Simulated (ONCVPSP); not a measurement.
# Pseudopotential generation for Co: ONCV, PBEsol

Aim: build the potential from the settings below, then test how well it stands in for the atom: other configurations, scattering, ghost states and the plane-wave cutoff that it needs.

Program: ONCVPSP 4.0.1.1 (patched build). Reference atom: PBEsol, scalar-relativistic, spherical and spin-unpolarised. All values are calculated.

**1. Settings**

The settings as typed:

* element: cobalt (Co, Z = 27)
* type: optimised norm-conserving Vanderbilt (ONCV)
* frozen core: [Ar]
* valence charge: 9
* reference configuration: 3d7 4s2
* partial waves: 4s: rc 1.95 bohr, ncon 5, nbas 8, qcut 4.2 1/bohr, 2 projectors, debl 1 Ha; p scattering state at 0.26 Ha: rc 2.15 bohr, ncon 3, nbas 6, qcut 4.3 1/bohr, 2 projectors, debl 0.6 Ha; 3d: rc 1.15 bohr, ncon 4, nbas 8, qcut 15.8 1/bohr, local
* local potential: the d channel
* core correction: Teter function, fcfact 5.25, rcfact 1.4

**2. Generating the potential**

Input file Co.dat:

```
# ATOM AND REFERENCE CONFIGURATION
# atsym  z   nc   nv     iexc    psfile
  Co 27.00    5    2  -116133      upf
#
#   n    l    f
    1    0    2.00
    2    0    2.00
    2    1    6.00
    3    0    2.00
    3    1    6.00
    3    2    7.00
    4    0    2.00
#
# PSEUDOPOTENTIAL AND OPTIMIZATION
# lmax
    2
#
#   l,   rc,      ep,       ncon, nbas, qcut
    0    1.95    0.00    5    8    4.20
    1    2.15    0.26    3    6    4.30
    2    1.15    0.00    4    8   15.80
#
# LOCAL POTENTIAL
# lloc, lpopt,  rc(5),   dvloc0
    2    5    1.15    0.00
#
# VANDERBILT-KLEINMAN-BYLANDER PROJECTORs
# l, nproj, debl
    0    2    1.00
    1    2    0.60
    2    0    2.30
#
# MODEL CORE CHARGE
# icmod, fcfact, rcfact
    3    5.25    1.40
#
# LOG DERIVATIVE ANALYSIS
# epsh1, epsh2, depsh
   -2.00    5.00    0.02
#
# OUTPUT GRID
# rlmax, drl
    6.00    0.01
#
# TEST CONFIGURATIONS
# ncnf
    4
# nvcnf
#   n    l    f
    2
    3    2    7.00
    4    0    1.00
#
    2
    3    2    7.00
    4    0    0.00
#
    2
    3    2    6.00
    4    0    0.00
#
    2
    3    2    8.00
    4    0    0.00
#
```

Launch:

```console
$ oncvpsp.x < Co.dat > Co.out
```

What the program wrote to Co.out (without the consistency checks and plot data):

```text
ONCVPSP  (Optimized Norm-Conservinng Vanderbilt PSeudopotential)
scalar-relativistic version 4.0.1.1, modified

#   n    l    f        energy (Ha)
    1    0    2.00    -2.7876397E+02
    2    0    2.00    -3.3003638E+01
    2    1    6.00    -2.8276911E+01
    3    0    2.00    -3.7534896E+00
    3    1    6.00    -2.4074667E+00
    3    2    7.00    -3.0244096E-01
    4    0    2.00    -2.0173199E-01

Reference configufation results
  iterations    31
  all-electron total energy (Ha)   -1.39190198D+03

Begin loop to  construct optimized pseudo wave functions
and semi-local pseudopoentials for all angular momenta

   Wellstate for l =  0  n =  5
     eigenvalue =   0.7983
     asymptotic potential =   1.2983
     half-point radius =  4.0644

Calculating optimized projector #   1

 for l=   0

    Fraction of norm inside rc  0.205871
    Optimizing pswf for qcut=   4.19 a_B^-1,  ecut=   8.78 Ha
    Residual kinetic energy error=  6.43D-04 Ha

    Energy error per electron        Cutoff
         Ha          eV             Ha
         0.01000     0.27211        2.73
         0.00100     0.02721        5.48
         0.00010     0.00272       36.37
         0.00001     0.00027       44.24

Calculating optimized projector #   2

 for l=   0

    Fraction of norm inside rc  0.202911
    Optimizing pswf for qcut=   4.19 a_B^-1,  ecut=   8.78 Ha
    Residual kinetic energy error=  2.93D-04 Ha

    Energy error per electron        Cutoff
         Ha          eV             Ha
         0.01000     0.27211        4.97
         0.00100     0.02721        7.29
         0.00010     0.00272       16.66
         0.00001     0.00027       56.23

WARNING wellstate: moderately localized bound state found for n= 4 l=  1
WARNING scattering state with energy  0.05000000
WARNING will be used for the first projector

   Wellstate for l =  1  n =  4
     eigenvalue =   0.0500
     asymptotic potential =   0.5500
     half-point radius =  4.6212

   Wellstate for l =  1  n =  5
     eigenvalue =   0.6500
     asymptotic potential =   1.1500
     half-point radius =  5.2550

Calculating optimized projector #   1

 for l=   1

    Fraction of norm inside rc  0.210497
    Optimizing pswf for qcut=   4.29 a_B^-1,  ecut=   9.22 Ha
    Residual kinetic energy error=  2.94D-06 Ha

    Energy error per electron        Cutoff
         Ha          eV             Ha
         0.01000     0.27211        1.15
         0.00100     0.02721        4.19
         0.00010     0.00272        6.32
         0.00001     0.00027        7.84

Calculating optimized projector #   2

 for l=   1

    Fraction of norm inside rc  0.193348
    Optimizing pswf for qcut=   4.29 a_B^-1,  ecut=   9.22 Ha
    Residual kinetic energy error=  4.37D-04 Ha

    Energy error per electron        Cutoff
         Ha          eV             Ha
         0.01000     0.27211        1.91
         0.00100     0.02721        5.10
         0.00010     0.00272       29.20
         0.00001     0.00027       47.01

Calculating optimized projector #   1

 for l=   2

    Fraction of norm inside rc  0.655689
    Optimizing pswf for qcut=  15.80 a_B^-1,  ecut= 124.84 Ha
    Residual kinetic energy error=  1.99D-07 Ha

    Energy error per electron        Cutoff
         Ha          eV             Ha
         0.01000     0.27211       69.00
         0.00100     0.02721       83.94
         0.00010     0.00272       96.17
         0.00001     0.00027      106.32

Construct Vanderbilt / Kleinmman-Bylander projectors

B matrix Hermiticity error, ll=   0
   1   2    4.0652E-05

  Orthonormal projector coefficients  2.2972E+01  4.5972E+00

B matrix Hermiticity error, ll=   1
   1   2    1.9454E-05

  Orthonormal projector coefficients  6.9830E+00  9.5401E-01

Model core correction analysis
  based on d2Exc/dn_idn_j

d2excae - all-electron derivatives

   -2.612474D-02   -7.052693D-03
   -7.050975D-03   -3.229030D-02

d2excps - pseudofunction derivatives with no core correction

   -4.834027D-02   -7.790269D-03
   -7.788477D-03   -3.270411D-02

rms 2nd derivative error    1.112192E-02

rmatch, rhocmatch    1.1505    3.1272

Teter function model core charge with specified parameters

d2excps - pseudofunction derivatives with core correction

   -3.448449D-02   -6.871921D-03
   -6.870355D-03   -3.236622D-02

rms 2nd derivative error    4.181998E-03

Pseudoatom total energy  -29.102228

Diagnostic tests using Vanderbilt-Kleinman-Bylander pseudopotentials
  1 or more projectors used as specified by nproj input data

   l    rcore       rmatch      e in        delta e   norm test  slope test

   0   1.9593001   2.0187887  -0.2017320  -0.0000002   1.0000211   1.0000149
run_diag: lschvkbbe ERROR   2   1   0  60  7.98268000E-01  6.68441200E-01
   0   1.9593001   2.0187887   0.7982680  -0.1298268   0.0334482   0.0430126

   1   2.1560987   2.2215626   0.0500000  -0.0000265   0.9999421   0.9999421
   1   2.1560987   2.2215626   0.6500000   0.0001100   0.9999905   0.9999905

   2   1.1504842   1.1854154  -0.3024410  -0.0000024   1.0000002   1.0000094

 Testing for bound ghosts
   n   l    E NL Schr. Eq   E Basis Diag.   E Cutoff

       0                       -3.188549     67.70  WARNING - GHOST(-)
   1   0       -0.201732       -0.187706     67.70

       1                       -3.246690     32.69  WARNING - GHOST(-)
   2   1       -0.045845       -0.009997     32.69

 Testing for highly-localized positive-energy ghosts
       l    <radius>/rc     E Basis Diag.   E Cutoff

       0        0.368561        7.748973     67.70  WARNING - GHOST(+)

Test configuration 0

   n   l     f        eae           eps        diff
   1   0  2.0000 -278.76397181
   2   0  2.0000  -33.00363803
   2   1  6.0000  -28.27691133
   3   0  2.0000   -3.75348965
   3   1  6.0000   -2.40746673
   3   2  7.0000   -0.30244096   -0.30244339   -2.43D-06
   4   0  2.0000   -0.20173199   -0.20173223   -2.34D-07

    Total energies and differences
      AE_ref= -1.39190198D+03  AE_tst= -1.39190198D+03  dif=  0.00D+00
      PS_ref= -2.91022284D+01  PS_tst= -2.91022284D+01  dif= -3.55D-14
      PSP excitation error=  3.55D-14

Test configuration 1

   n   l     f        eae           eps        diff
   1   0  2.0000 -279.09026526
   2   0  2.0000  -33.32272460
   2   1  6.0000  -28.59660549
   3   0  2.0000   -4.07783580
   3   1  6.0000   -2.73232393
   3   2  7.0000   -0.62431928   -0.62238880    1.93D-03
   4   0  1.0000   -0.46887389   -0.46963092   -7.57D-04

    Total energies and differences
      AE_ref= -1.39190198D+03  AE_tst= -1.39156955D+03  dif=  3.32D-01
      PS_ref= -2.91022284D+01  PS_tst= -2.87694696D+01  dif=  3.33D-01
      PSP excitation error= -3.28D-04

Test configuration 2

   n   l     f        eae           eps        diff
   1   0  2.0000 -279.46978424
   2   0  2.0000  -33.69111342
   2   1  6.0000  -28.96592460
   3   0  2.0000   -4.45274465
   3   1  6.0000   -3.10755214
   3   2  7.0000   -0.99352301   -0.98976535    3.76D-03

    Total energies and differences
      AE_ref= -1.39190198D+03  AE_tst= -1.39095592D+03  dif=  9.46D-01
      PS_ref= -2.91022284D+01  PS_tst= -2.81539074D+01  dif=  9.48D-01
      PSP excitation error= -2.26D-03

Test configuration 3

   n   l     f        eae           eps        diff
   1   0  2.0000 -280.20169538
   2   0  2.0000  -34.44499710
   2   1  6.0000  -29.71778738
   3   0  2.0000   -5.16071009
   3   1  6.0000   -3.80682645
   3   2  6.0000   -1.65852407   -1.67556168   -1.70D-02

    Total energies and differences
      AE_ref= -1.39190198D+03  AE_tst= -1.38963893D+03  dif=  2.26D+00
      PS_ref= -2.91022284D+01  PS_tst= -2.68318483D+01  dif=  2.27D+00
      PSP excitation error= -7.32D-03

Test configuration 4

   n   l     f        eae           eps        diff
   1   0  2.0000 -278.88378309
   2   0  2.0000  -33.09192581
   2   1  6.0000  -28.36817564
   3   0  2.0000   -3.86991261
   3   1  6.0000   -2.53017866
   3   2  8.0000   -0.44916231   -0.44287551    6.29D-03

    Total energies and differences
      AE_ref= -1.39190198D+03  AE_tst= -1.39166594D+03  dif=  2.36D-01
      PS_ref= -2.91022284D+01  PS_tst= -2.88576262D+01  dif=  2.45D-01
      PSP excitation error= -8.56D-03
```

Run time: 4.4 s. Hardware: 1 thread of Neoverse-N1, shared host.

The projector energies used in the p channel were 0.050, 0.650 Ha; the program set a typed value aside.

Partial waves on a coarse radial grid (AE all-electron, PS pseudo):

```
r (bohr)    4s AE   4s PS
   0.108   0.0950  0.0112
   0.215   0.1419  0.0221
   0.322  -0.0305  0.0340
   0.430  -0.1946  0.0493
   0.538  -0.2699  0.0707
   0.645  -0.2612  0.0990
   0.752  -0.1961  0.1336
   0.860  -0.0997  0.1726
   0.968   0.0086  0.2138
   1.075   0.1156  0.2564
   1.182   0.2156  0.3017
   1.290   0.3058  0.3512
   1.398   0.3838  0.4036
   1.505   0.4490  0.4557
   1.612   0.5026  0.5042
   1.720   0.5460  0.5462
   1.828   0.5797  0.5797
   1.935   0.6045  0.6045
   2.042   0.6219  0.6218
   2.150   0.6328  0.6328
   2.258   0.6380  0.6379
   2.365   0.6382  0.6382
   2.472   0.6344  0.6344
   2.580   0.6270  0.6270
   2.688   0.6166  0.6166
   2.795   0.6040  0.6039
```

Densities times 4π (e/bohr³); a dash where the program caps the true core:

```
r (bohr)  pseudo valence  true core  model core
   0.108          0.4959          –       16.19
   0.322           15.27          –       14.46
   0.538           22.63      37.56       11.49
   0.752           11.95      20.03       8.116
   0.968            5.53      7.752       5.013
   1.182            2.82      2.662       2.695
   1.398           1.531     0.8664       1.219
   1.612          0.9145     0.2819      0.4532
   1.828          0.5897    0.09107      0.1269
   2.042          0.4028    0.03002     0.02352
   2.258          0.2836   0.009911    0.001619
   2.472          0.2043   0.003341   6.378e-05
   2.688          0.1482   0.001127    0.000347
```

**3. The configuration tests of the same run**

Excitation and ionisation energies from 3d7 4s2, with the error of the potential.

```tsv
valence configuration	charge	ΔE all-electron (eV)	error AE − PS (meV)
3d7 4s1	+1	9.046	-8.9
3d7 4s0	+2	25.744	-61
3d6 4s0	+3	61.581	-199
3d8 4s0	+1	6.423	-233
```

**4. Does it scatter like the atom?**

Taken from the files of the generation run. The phase is arctan(r·R′/R) of the radial function R, unwrapped, with energies in Ha. A pole is an energy at which the radial function vanishes at the test radius. The pseudo phase is shifted by a multiple of π to meet the all-electron one at the reference energy. Levels narrower than the energy grid can be missing from the poles. The last column is the largest difference on the grid between −0.5 and +0.5 Ha.

```tsv
channel	radius (bohr)	reference (Ha)	poles AE	poles PS	window around the reference with phases within 0.05 rad (Ha)	largest difference near zero (rad)
s	1.98	-0.20	2.22	2.23	below 4.6	0.000
p	2.18	0.05	2.11	2.06	below 2.8	0.001
d	1.16	-0.30	1.21	1.29	below 2.8	0.004
```

Phases (rad) along the scan:

```
E (Ha)    d AE    d PS    p AE    p PS
 -1.98   0.573   0.595   1.290   1.265
 -1.62   0.294   0.318   1.229   1.218
 -1.26  -0.106  -0.088   1.154   1.147
 -0.90  -0.553  -0.546   1.035   1.031
 -0.54  -0.911  -0.910   0.808   0.806
 -0.18  -1.152  -1.152   0.296   0.295
  0.18  -1.312  -1.310  -0.542  -0.542
  0.54  -1.426  -1.420  -1.060  -1.060
  0.90  -1.511  -1.502  -1.292  -1.292
  1.26  -1.581  -1.567  -1.415  -1.415
  1.62  -1.640  -1.621  -1.493  -1.496
  1.98  -1.696  -1.669  -1.552  -1.559
  2.34  -1.749  -1.714  -1.602  -1.618
  2.70  -1.804  -1.758  -1.652  -1.690
  3.06  -1.865  -1.802  -1.708  -1.813
  3.42  -1.934  -1.850  -1.783  -2.218
  3.78  -2.018  -1.902  -1.909  -3.952
  4.14  -2.124  -1.962  -2.192  -4.444
  4.50  -2.266  -2.033  -3.060  -4.571
  4.86  -2.463  -2.121  -4.024  -4.633
```

**5. Plane-wave cutoff and ghosts**

From the same output: the cutoffs (Ha) at which the residual kinetic energy of the hardest occupied pseudo-wave falls to 1 and 0.1 mHa per electron are 84 Ha and 96 Ha.

The program's own ghost test: GHOST(-) flagged for s at -86.8 eV, p at -88.3 eV; GHOST(+) flagged for s at 210.9 eV.

Cutoff (Ha) at which the first wave of each channel reaches a given error (Ha per electron):

```
  error     s    p      d
1.0e-02   2.7  1.1   69.0
3.2e-03   3.8  2.4   76.7
1.0e-03   5.5  4.2   83.9
3.2e-04  20.3  5.3   90.4
1.0e-04  36.4  6.3   96.2
3.2e-05  40.9  7.1  101.2
1.0e-05  44.2  7.8  106.3
```

**6. What came out**

| quantity | value |
| --- | --- |
| cutoffs for 1 and 0.1 mHa per electron, occupied waves | 84 Ha and 96 Ha |
| bound ghosts | s at -86.76 eV, p at -88.35 eV |
| GHOST(+) flags | s at 211 eV |
| largest test error (AE − PS) | -233 meV, for 3d8 4s0 |
| largest phase difference near zero energy, channels read | 0.004 rad |
| rms error of d²Exc/dn², without and with the model core | 11.12 and 4.18 mHa |
| projector energies reset by the program | p: 0.050, 0.650 Ha |

**Reading.** A bound ghost (s, p) makes it unfit for use: electrons can fall into a state that the atom doesn't have. The worst unpolarised test, 3d8 4s0, is off by 233 meV on 6.4 eV; by total energies transferability rates as poor. The potential is very hard: the looser tolerance needs 84 Ha. At the looser tolerance the 3d wave is the slowest; 4s needs 5 Ha. Near zero energy the phases of the channels with partial waves agree within 0.004 rad. The program also flags highly localised states, GHOST(+) (s). All of this concerns the isolated atom, not yet a solid.
